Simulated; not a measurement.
# Ga2SbAs: lattice vibrations and screening, part 3 of 4

Aim: for Ga2SbAs, relax the cell, relax to small forces and stress, compute the phonons at Γ and, if it has a gap, its response to an electric field and read the electric field gradients at the nuclei.

DFT PBEsol, scalar-relativistic, plane waves, PAW. Earlier steps stand in the parts before. The cell was made up by rule, so the compound may not exist in this form.

## (5) Tight relaxation for the response runs, with the smearing for a metal

Response functions are second derivatives at a minimum, so forces and stress are first brought close to zero on the mesh and occupations that the response runs use.

input.yaml

```yaml
crystal:
  lattice:
    - [4.1509123967, 0.0, 0.0]
    - [-2.0754561984, 3.5947955844, 0.0]
    - [0.0, 0.0, 6.8524860013]
  atoms:
    - { symbol: Ga, position: [0.0, 0.0, 0.4862421051] }
    - { symbol: Ga, position: [0.6666666667, 0.3333333333, 0.0156264004] }
    - { symbol: Sb, position: [0.0, 0.0, 0.8731672526] }
    - { symbol: As, position: [0.6666666667, 0.3333333333, 0.3747642419] }
basis:
  ecutwfc: 420
kpoints:
  mp_grid: { grid: [12, 12, 6] }
hamiltonian:
  xc: pbesol
scf:
  occupations: { method: fermi_dirac, width: 0.15 }
output:
  forces: true
  stress: true
  eigenvalues: true
relax:
  adjacent_minimum: "off"
  f_tol: 0.001
  max_steps: 60
  cell: { stress_tol: 0.01 }
```

Run with:

```console
> dft run input.yaml --threads 2 --pin off --max-ram 6144MiB --backend cpu --events-out ev --progress --plain --runs-dir out
```

Standard output:

```text
Warning: RAYON_NUM_THREADS=2 ignored (pool sized by the plan → 2); use --threads N
band count auto-derived: 35 (N_el = 56.0; filled up to band 28; 34 by the electrons, moments and atoms)
Engine: dft, aarch64-unknown-linux-gnu
Pseudopotentials: kind: paw
Pseudopotential: Ga, paw, valence charge 13, recommended cutoff 420 eV (normal), Ga.paw
Pseudopotential: Sb, paw, valence charge 15, recommended cutoff 420 eV (normal), Sb.paw
Pseudopotential: As, paw, valence charge 15, recommended cutoff 420 eV (normal), As.paw
Functional definition: PBEsol
  exchange = pbesol_x
  correlation = pbesol_c
Crystal: 4 atoms, lattice volume = 102.251 Å³
Basis set: ecut = 420 eV, 1973 PW (Γ), exchange–correlation on 60×60×96 points (8 copies of the dense FFT grid, shifted against one another)
Bands: 35, of which v1, the nominal top of the filled ones, is band 28 counted from 1 (27 counted from 0)
Symmetry: 6 space group operations
Space group: P3m1 (ITA 156), of the structure as read, at distance tolerance 4.7e-5 Å
k-points: 100 of 864 (time reversal used)
Non-local potential: Ga, projectors of the file, l = 0: 2, l = 1: 2, l = 2: 3, l = 3: 1
Non-local potential: Sb, projectors of the file, l = 0: 2, l = 1: 2, l = 2: 2, l = 3: 2
Non-local potential: As, projectors of the file, l = 0: 2, l = 1: 2, l = 2: 3, l = 3: 1
PAW form: soft (Blöchl's): semilocal exchange-correlation on the pseudo side does not see the compensation charge
PAW frozen core: Ga, regenerated for the run's functional, and the local potential with it (the file was generated under x = pbe(κ = 0.804, μ = 0.2195149727645171), c = pbe(β = 0.06672455060314922))
PAW frozen core: Sb, regenerated for the run's functional, and the local potential with it (the file was generated under x = pbe(κ = 0.804, μ = 0.2195149727645171), c = pbe(β = 0.06672455060314922))
PAW frozen core: As, regenerated for the run's functional, and the local potential with it (the file was generated under x = pbe(κ = 0.804, μ = 0.2195149727645171), c = pbe(β = 0.06672455060314922))
PAW one-centre angular grid: Ga, 590 points (default); XC on 64 Gauss nodes
PAW one-centre angular grid: Sb, 590 points (default); XC on 64 Gauss nodes
PAW one-centre angular grid: As, 590 points (default); XC on 64 Gauss nodes
Initial density: superposition of atomic densities (neutral atoms: chi_scale 0, normalization atom), corrected by the library's trained network
Initial wavefunctions: pseudopotential atomic-orbital guess
Functional: x = pbesol(κ = 0.804, μ = 0.12345679012345678), c = pbesol(β = 0.046)
SCF iter   1: F=—  HF=-18708.220789 eV  |F-HF|=—  |Δ(HF+E_count)|=         —  Δρ=3.03e-3  dr2=1.90e-2  ethr=1.77e-3  ⟨swp⟩=6.1  Hψ=14012  notcnv=0
preconditioner: auto → Kerker (q_TF=auto, 2.468 Å⁻¹)  [metal: Δε(μ)=0.087 eV  Ē_g=14.530 eV  σ=0.150 eV  W_gap=0.14  n_scr=22 (ndim 8)  ℏωp=22.0 eV  f_vac=0.085  D(μ)=0.20/eV (n_scr^D=0)]
SCF iter   2: F=—  HF=-18708.213914 eV  |F-HF|=—  |Δ(HF+E_count)|=   6.88e-3  Δρ=2.04e-3  dr2=8.55e-3  ethr=3.40e-5  ⟨swp⟩=2.7  Hψ=7070  notcnv=0
SCF iter   3: F=—  HF=-18708.212242 eV  |F-HF|=—  |Δ(HF+E_count)|=   1.67e-3  Δρ=8.32e-4  dr2=1.52e-3  ethr=1.53e-5  ⟨swp⟩=2.0  Hψ=5801  notcnv=0
SCF iter   4: F=—  HF=-18708.211923 eV  |F-HF|=—  |Δ(HF+E_count)|=   3.19e-4  Δρ=4.13e-4  dr2=5.35e-4  ethr=2.71e-6  ⟨swp⟩=2.0  Hψ=6199  notcnv=0
SCF iter   5: F=—  HF=-18708.211898 eV  |F-HF|=—  |Δ(HF+E_count)|=   2.44e-5  Δρ=2.68e-4  dr2=1.63e-4  ethr=9.55e-7  ⟨swp⟩=2.0  Hψ=5324  notcnv=0
SCF iter   6: F=—  HF=-18708.211867 eV  |F-HF|=—  |Δ(HF+E_count)|=   3.10e-5  Δρ=1.11e-4  dr2=3.57e-5  ethr=2.90e-7  ⟨swp⟩=2.0  Hψ=5292  notcnv=0
SCF iter   7: F=—  HF=-18708.211868 eV  |F-HF|=—  |Δ(HF+E_count)|=   1.22e-7  Δρ=5.43e-5  dr2=7.58e-6  ethr=6.37e-8  ⟨swp⟩=2.0  Hψ=5306  notcnv=0
SCF iter   8: F=—  HF=-18708.211867 eV  |F-HF|=—  |Δ(HF+E_count)|=   4.48e-7  Δρ=4.37e-5  dr2=2.34e-6  ethr=1.35e-8  ⟨swp⟩=2.0  Hψ=6306  notcnv=0
SCF iter   9: F=—  HF=-18708.211867 eV  |F-HF|=—  |Δ(HF+E_count)|=   3.92e-7  Δρ=1.06e-5  dr2=3.08e-7  ethr=4.19e-9  ⟨swp⟩=2.0  Hψ=6306  notcnv=0
SCF iter  10: F=-18708.211867 eV  HF=-18708.211867 eV  |F-HF|=2.22e-8  |Δ(HF+E_count)|=   8.88e-8  Δρ=4.67e-6  dr2=3.78e-8  ethr=1.79e-10  ⟨swp⟩=5.9  Hψ=13906  notcnv=0
SCF 1 converged in 10 iterations: F = -18708.211867 eV  dr2 = 3.78e-8
relax step   1: F+E_penalty+E_count = -18708.21186678 eV  Δ(F+E_penalty+E_count) = +0.000e0 eV  max|allowed force component| = 3.354e-2 eV/Å  Δτ_max = 0.0000 Å  P = +0.033 GPa  Ω = 102.251 Å³  (10 SCF iters, dr2 threshold 1.00e-7 eV, accepted)
Crystal: 4 atoms, lattice volume = 102.340 Å³
Initial density: handed on by an earlier stage of this run
Initial wavefunctions: those handed on with the density
iter 1 solved again at ethr=2.31e-7 eV; its pass at ethr=3.10e-3 eV (dr2=1.29e-4 eV) is discarded
SCF iter   1: F=—  HF=-18708.211964 eV  |F-HF|=—  |Δ(HF+E_count)|=         —  Δρ=4.09e-4  dr2=1.33e-4  ethr=2.31e-7  ⟨swp⟩=2.4  Hψ=15678  notcnv=0
preconditioner: auto → Kerker (q_TF=auto, 2.467 Å⁻¹)  [metal: Δε(μ)=0.099 eV  Ē_g=14.549 eV  σ=0.150 eV  W_gap=0.16  n_scr=22 (ndim 8)  ℏωp=22.0 eV  f_vac=0.072  D(μ)=0.23/eV (n_scr^D=0)]
SCF iter   2: F=—  HF=-18708.211948 eV  |F-HF|=—  |Δ(HF+E_count)|=   1.62e-5  Δρ=2.22e-4  dr2=6.65e-5  ethr=2.31e-7  ⟨swp⟩=1.0  Hψ=3500  notcnv=0
SCF iter   3: F=—  HF=-18708.211937 eV  |F-HF|=—  |Δ(HF+E_count)|=   1.09e-5  Δρ=5.66e-5  dr2=1.53e-5  ethr=1.19e-7  ⟨swp⟩=3.0  Hψ=5359  notcnv=0
SCF iter   4: F=—  HF=-18708.211935 eV  |F-HF|=—  |Δ(HF+E_count)|=   2.59e-6  Δρ=4.05e-5  dr2=5.78e-6  ethr=2.73e-8  ⟨swp⟩=2.0  Hψ=4966  notcnv=0
SCF iter   5: F=—  HF=-18708.211933 eV  |F-HF|=—  |Δ(HF+E_count)|=   1.99e-6  Δρ=1.50e-5  dr2=7.60e-7  ethr=1.03e-8  ⟨swp⟩=2.0  Hψ=5297  notcnv=0
SCF iter   6: F=-18708.211933 eV  HF=-18708.211933 eV  |F-HF|=3.48e-8  |Δ(HF+E_count)|=   8.89e-9  Δρ=5.22e-6  dr2=5.70e-8  ethr=1.26e-10  ⟨swp⟩=3.8  Hψ=13979  notcnv=0
SCF 2 converged in 6 iterations: F = -18708.211933 eV  dr2 = 5.70e-8
relax step   2: F+E_penalty+E_count = -18708.21193256 eV  Δ(F+E_penalty+E_count) = -6.578e-5 eV  max|allowed force component| = 1.593e-2 eV/Å  Δτ_max = 0.0051 Å  P = -0.037 GPa  Ω = 102.340 Å³  energy of the carried Pulay correction = -1.809e-5 eV  (6 SCF iters, dr2 threshold 7.03e-8 eV, accepted)
Crystal: 4 atoms, lattice volume = 102.294 Å³
iter 1 solved again at ethr=2.59e-8 eV; its pass at ethr=3.10e-3 eV (dr2=1.45e-5 eV) is discarded
SCF iter   1: F=—  HF=-18708.211986 eV  |F-HF|=—  |Δ(HF+E_count)|=         —  Δρ=1.39e-4  dr2=1.49e-5  ethr=2.59e-8  ⟨swp⟩=2.4  Hψ=15392  notcnv=0
preconditioner: auto → Kerker (q_TF=auto, 2.468 Å⁻¹)  [metal: Δε(μ)=0.099 eV  Ē_g=14.551 eV  σ=0.150 eV  W_gap=0.16  n_scr=22 (ndim 8)  ℏωp=22.0 eV  f_vac=0.072  D(μ)=0.23/eV (n_scr^D=0)]
SCF iter   2: F=—  HF=-18708.211986 eV  |F-HF|=—  |Δ(HF+E_count)|=   5.00e-8  Δρ=7.64e-5  dr2=7.41e-6  ethr=2.59e-8  ⟨swp⟩=1.0  Hψ=3500  notcnv=0
SCF iter   3: F=—  HF=-18708.211985 eV  |F-HF|=—  |Δ(HF+E_count)|=   1.37e-6  Δρ=1.80e-5  dr2=1.46e-6  ethr=1.32e-8  ⟨swp⟩=2.9  Hψ=5787  notcnv=0
SCF iter   4: F=—  HF=-18708.211984 eV  |F-HF|=—  |Δ(HF+E_count)|=   2.23e-7  Δρ=1.33e-5  dr2=5.41e-7  ethr=2.61e-9  ⟨swp⟩=2.0  Hψ=5074  notcnv=0
SCF iter   5: F=—  HF=-18708.211984 eV  |F-HF|=—  |Δ(HF+E_count)|=   2.01e-7  Δρ=5.11e-6  dr2=8.82e-8  ethr=9.67e-10  ⟨swp⟩=2.0  Hψ=5297  notcnv=0
SCF iter   6: F=-18708.211984 eV  HF=-18708.211984 eV  |F-HF|=1.18e-9  |Δ(HF+E_count)|=   1.19e-9  Δρ=1.81e-6  dr2=7.04e-9  ethr=2.83e-11  ⟨swp⟩=3.2  Hψ=13533  notcnv=0
SCF 3 converged in 6 iterations: F = -18708.211984 eV  dr2 = 7.04e-9
relax step   3: F+E_penalty+E_count = -18708.21198420 eV  Δ(F+E_penalty+E_count) = -5.164e-5 eV  max|allowed force component| = 5.548e-4 eV/Å  Δτ_max = 0.0017 Å  P = -0.004 GPa  Ω = 102.294 Å³  energy of the carried Pulay correction = -8.839e-6 eV  (6 SCF iters, dr2 threshold 1.59e-8 eV, accepted)
Initial wavefunctions: pseudopotential atomic-orbital guess (no wavefunctions were taken with the density)
iter 1 solved again at ethr=5.42e-7 eV; its pass at ethr=3.10e-3 eV (dr2=3.04e-4 eV) is discarded
SCF iter   1: F=—  HF=-18708.211988 eV  |F-HF|=—  |Δ(HF+E_count)|=         —  Δρ=4.02e-6  dr2=2.01e-8  ethr=5.42e-7  ⟨swp⟩=3.0  Hψ=21500  notcnv=0
eigensolver tolerance schedule: the retry pair's looser diagonalisation over-reported the residual by 15140.72 of it (diagonalisation noise at an unbounded share of the residual, at the tolerance the schedule requests for it); recorded, not acted on — ethr = c·dr2/N_el stays at c = 1.0e-1
SCF iter   2: F=—  HF=-18708.211992 eV  |F-HF|=—  |Δ(HF+E_count)|=   3.92e-6  Δρ=3.17e-6  dr2=1.11e-8  ethr=3.58e-11  ⟨swp⟩=3.0  Hψ=8232  notcnv=0
SCF iter   3: F=—  HF=-18708.211992 eV  |F-HF|=—  |Δ(HF+E_count)|=   4.19e-9  Δρ=1.78e-6  dr2=5.91e-9  ethr=1.98e-11  ⟨swp⟩=2.0  Hψ=4011  notcnv=0
SCF iter   4: F=—  HF=-18708.211992 eV  |F-HF|=—  |Δ(HF+E_count)|=  5.09e-11  Δρ=7.20e-7  dr2=1.86e-9  ethr=1.06e-11  ⟨swp⟩=2.0  Hψ=5267  notcnv=0
SCF iter   5: F=—  HF=-18708.211992 eV  |F-HF|=—  |Δ(HF+E_count)|=  5.31e-10  Δρ=5.34e-7  dr2=4.76e-10  ethr=3.32e-12  ⟨swp⟩=2.1  Hψ=4378  notcnv=0
SCF iter   6: F=—  HF=-18708.211992 eV  |F-HF|=—  |Δ(HF+E_count)|=  7.28e-12  Δρ=4.86e-7  dr2=3.38e-10  ethr=1.00e-12  ⟨swp⟩=2.0  Hψ=6207  notcnv=0
SCF iter   7: F=—  HF=-18708.211992 eV  |F-HF|=—  |Δ(HF+E_count)|=  1.24e-10  Δρ=1.56e-7  dr2=3.94e-11  ethr=1.00e-12  ⟨swp⟩=2.3  Hψ=5024  notcnv=0
SCF iter   8: F=—  HF=-18708.211992 eV  |F-HF|=—  |Δ(HF+E_count)|=  1.46e-11  Δρ=7.07e-8  dr2=9.15e-12  ethr=1.00e-12  ⟨swp⟩=1.0  Hψ=3500  notcnv=0
SCF iter   9: F=—  HF=-18708.211992 eV  |F-HF|=—  |Δ(HF+E_count)|=  7.28e-12  Δρ=3.14e-8  dr2=1.84e-12  ethr=1.00e-12  ⟨swp⟩=1.0  Hψ=3500  notcnv=0
SCF iter  10: F=-18708.211992 eV  HF=-18708.211992 eV  |F-HF|=0.00e0  |Δ(HF+E_count)|=  7.28e-12  Δρ=1.09e-8  dr2=3.53e-13  ethr=1.00e-12  ⟨swp⟩=5.2  Hψ=14192  notcnv=0
SCF 4 converged in 10 iterations: F = -18708.211992 eV  dr2 = 3.53e-13
relax step   4: F+E_penalty+E_count = -18708.21199212 eV  Δ(F+E_penalty+E_count) = -7.922e-6 eV  max|allowed force component| = 5.609e-4 eV/Å  Δτ_max = 0.0000 Å  P = -0.004 GPa  Ω = 102.294 Å³  stress off target by 4.59e-3 GPa  SCF on the basis re-selected at this cell (its energy is not comparable with the rows above)  (10 SCF iters)
basis re-selected at this cell: Δ(F+E_penalty+E_count) = -7.922e-6 eV, ΔP = -0.000 GPa vs the last step (what re-selecting the basis moved, of the pressure what is left beyond the Pulay correction that the steps carried, after the strain that the cell walked since its last selection, with what the two solves' SCF thresholds leave and, on support functions, any second-order correction that the steps lacked; it is no measure of the basis error at this ecutwfc). This SCF's stress stands 4.59e-3 GPa from its target on what of the cell is left free (relax.cell.stress_tol is 1.00e-2 GPa) and its largest allowed force component is 5.61e-4 eV/Å (relax.f_tol is 1.00e-3 eV/Å): within both
SCF converged after 10 iterations
Free energy (F): -18708.211992 eV
Harris-Foulkes:  -18708.211992 eV  (|F-HF|=0.00e0)
Internal energy: -18708.192061 eV  (E = F + TS)
E sigma→0 (E₀):  -18708.202026 eV
Entropy (-TS):   -0.019932 eV (-4.983 meV/atom)
Fermi energy:    8.105818 eV
--- Per-component energies (eV) ---
  E_band       = -582.960057
  E_kinetic    = 542.818268
  E_local      = -7889.180807  (includes V_loc(G=0)·N_el)
  E_nonlocal   = 548.097043
  E_hartree    = 3797.159565
  E_xc         = -352.901938
  E_vxc        = -291.727411  (∫ρ·V_xc dr)
  E_paw        = -10192.555588  (= ΣΔE_a)
  E_vpaw       = -1087.286027  (= ΣTr[D̂ρ^β])
  E_aug_tail   = -0.000224  (compensation charges beyond the density's cutoff)
  E_ewald      = -5164.652620
  E_core_change = 3.024241  (= ΣΔE_core)
  E_smearing   = -0.019932  (= −TS)
  E_closure    = -0.000000  (closes the sum)
  Σ components = -18708.211992   (vs F -18708.211992, Δ=0.00e0)
--- Forces (eV/Å), atoms counted from 1 ---
  atom   1  Ga     0.00000000     0.00000000     0.00015942
  atom   2  Ga    -0.00000000    -0.00000000     0.00056090
  atom   3  Sb     0.00000000     0.00000000    -0.00020487
  atom   4  As    -0.00000000    -0.00000000    -0.00051538
  max |Σ_I F_I| component: 7.65e-8 eV/Å
--- Stress (GPa, compression-positive) ---
       -0.003049       0.000000      -0.000000
        0.000000      -0.003049      -0.000000
       -0.000000      -0.000000      -0.004586
  P = ⅓ Tr σ = -0.0036 GPa (-0.036 kbar)
--- Band table (eV; the first three rows and the last of 100) ---
  k-point 0: bands = ["-27.7112", "-27.7112", "-27.7059", "-27.6997", "-27.6997", "-20.6495", "-20.6447", "-20.6447", "-20.6197", "-20.6197", "-7.2908", "-7.2544", "-7.2544", "-7.2046", "-7.2046", "-7.0254", "-6.9879", "-6.9879", "-6.9345", "-6.9345", "-4.4843", "-2.5347", "1.2470", "6.4366", "6.4366", "7.3435", "7.6282", "8.1107", "8.1107", "8.9314", "10.8238", "10.8238", "11.2624", "12.7265", "12.7265"]
  k-point 1: bands = ["-27.7112", "-27.7112", "-27.7059", "-27.6997", "-27.6997", "-20.6495", "-20.6447", "-20.6447", "-20.6197", "-20.6197", "-7.2906", "-7.2544", "-7.2544", "-7.2047", "-7.2047", "-7.0258", "-6.9879", "-6.9879", "-6.9345", "-6.9345", "-4.4286", "-2.6998", "1.5821", "6.3009", "6.4796", "6.4796", "7.9453", "8.0115", "8.0115", "9.5167", "10.9410", "10.9410", "11.1983", "12.5527", "12.5527"]
  k-point 2: bands = ["-27.7112", "-27.7112", "-27.7059", "-27.6997", "-27.6997", "-20.6494", "-20.6447", "-20.6447", "-20.6197", "-20.6197", "-7.2901", "-7.2544", "-7.2544", "-7.2047", "-7.2047", "-7.0265", "-6.9879", "-6.9879", "-6.9345", "-6.9345", "-4.2900", "-3.0265", "2.4355", "4.9293", "6.5807", "6.5807", "7.8074", "7.8074", "8.1217", "9.7789", "11.2406", "11.2406", "11.8546", "12.1526", "12.1526"]
  k-point 99: bands = ["-27.7109", "-27.7108", "-27.7054", "-27.6998", "-27.6998", "-20.6452", "-20.6447", "-20.6434", "-20.6174", "-20.6173", "-7.3169", "-7.2526", "-7.2389", "-7.2085", "-7.2046", "-7.0308", "-6.9907", "-6.9742", "-6.9396", "-6.9392", "-2.8476", "-1.2407", "1.0588", "1.2376", "3.9201", "4.2995", "5.8864", "6.3480", "9.4410", "9.5508", "11.8867", "12.3259", "12.9102", "13.9944", "14.5356"]
--- Relaxed structure (3 steps of the walk, 3 accepted, 1 SCFs on fresh bases) ---
  F+E_penalty+E_count = -18708.21199212 eV   max|allowed force component| = 5.609e-4 eV/Å   (the final SCF, on the basis selected at the relaxed cell)
  cell:  # Å, volume = 102.2944 Å³
    - [4.1511668263447, 2.8869333040427327e-11, 8.459084282262035e-20]
    - [-2.0755834131973514, 3.5950159269473003, -8.459084282262844e-20]
    - [1.3964582021664393e-19, -8.062455189200272e-20, 6.854581614477389]
  atoms:
    - { symbol: Ga, position: [-3.703455347371759e-17, 2.711931846865082e-20, 0.48579820503674265] }
    - { symbol: Ga, position: [0.6666666666666666, 0.3333333333333333, 0.016122312273606422] }
    - { symbol: Sb, position: [-3.702457691933966e-17, 1.7142764090720353e-20, 0.8728866528469836] }
    - { symbol: As, position: [0.6666666666666666, 0.3333333333333333, 0.37499282984266724] }
```

Run time: 76 s. Hardware: 2 threads of Arm Neoverse V2, shared host; peak memory 0.58 GiB.

Relaxation path:

```
step  E - E(step 1) (eV/cell)  largest force component (eV/Å)  pressure (GPa)  volume (Å³)
   1                   0.0000                          0.0335            0.03       102.25
   2                  -0.0001                          0.0159           -0.04       102.34
   3                  -0.0001                          0.0006            0.00       102.29
   4                  -0.0001                          0.0006            0.00       102.29
```

Step 1 is the start. Step 4 repeats the geometry before it on a plane-wave basis chosen anew for that cell, so its energy need not be comparable with the rows above.

|  | before | after | change |
| --- | --- | --- | --- |
| a (Å) | 4.151 | 4.151 | 0.0 % |
| b (Å) | 4.151 | 4.151 | 0.0 % |
| c (Å) | 6.852 | 6.855 | 0.0 % |
| volume (Å³/atom) | 25.56 | 25.57 | 0.0 % |
| shortest distance (Å) | 2.461 | 2.460 | 0.0 % |
| space group (0.01 Å) | P3m1 | P3m1 | same |

The run keeps the 6 symmetry operations of the start, so it could not have lowered the symmetry.

[end of part 3 of 4]
